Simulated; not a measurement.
# Sc3Re: the cost of one run

Computed with an electronic-structure code (DFT PBE, scalar-relativistic, plane waves, PAW, unless a step's input says otherwise).

1 further run of the same task is left out (it didn't finish).

**1. Starting point**

It takes space group Pm-3n (No. 223, cubic). Conventional cell: a = 5.311 Å, b = 5.311 Å, c = 5.311 Å, α = 90.00°, β = 90.00°, γ = 90.00°. Around Sc (site symmetry -4m2) lie 2 Sc at 2.66 Å and 4 Re at 2.97 Å. Re (site symmetry m-3) is surrounded by 12 Sc at 2.97 Å.

Structure file:

```xyz
8
Lattice="5.3112 0.0000 0.0000 0.0000 5.3112 0.0000 0.0000 0.0000 5.3112" Properties=species:S:1:pos:R:3 pbc="T T T"
Sc    0.0000    2.6556    1.3278
Sc    0.0000    2.6556    3.9834
Sc    1.3278    0.0000    2.6556
Sc    3.9834    0.0000    2.6556
Sc    2.6556    3.9834    0.0000
Sc    2.6556    1.3278    0.0000
Re    0.0000    0.0000    0.0000
Re    2.6556    2.6556    2.6556
```

This is candidate A: A15 type (Pm-3n, No. 223).

(A quick probe on a coarse mesh, which set the mesh and smearing, is not shown.)

**3. Coarse relaxation (candidate A)**

File input.yaml:

```yaml
crystal:
  lattice:
    - [5.3111678869, 0.0, 0.0]
    - [0.0, 5.3111678869, 0.0]
    - [0.0, 0.0, 5.3111678869]
  atoms:
    - { symbol: Sc, position: [0.0, 0.5, 0.25] }
    - { symbol: Sc, position: [0.0, 0.5, 0.75] }
    - { symbol: Sc, position: [0.25, 0.0, 0.5] }
    - { symbol: Sc, position: [0.75, 0.0, 0.5] }
    - { symbol: Sc, position: [0.5, 0.75, 0.0] }
    - { symbol: Sc, position: [0.5, 0.25, 0.0] }
    - { symbol: Re, position: [0.0, 0.0, 0.0] }
    - { symbol: Re, position: [0.5, 0.5, 0.5] }
basis:
  ecutwfc: 420
kpoints:
  mp_grid: { grid: [4, 4, 4] }
hamiltonian:
  xc: pbe
scf:
  occupations: { method: gaussian, width: 0.1 }
  lower_state_search: "off"
output:
  forces: true
  stress: true
  eigenvalues: true
relax:
  adjacent_minimum: "off"
  f_tol: 0.04
  max_steps: 70
  cell: { stress_tol: 0.4 }
```

On the command line:

```bash
$ dft run input.yaml --threads 1 --pin off --max-ram 2560MiB --backend cpu --events-out ev --progress --plain --runs-dir out
```

What time and memory should one allow on 1 thread of INTEL XEON PLATINUM 8581C at 2.10GHz (Emerald Rapids), shared host?

About 20 s, with a peak of 0.52 GiB.
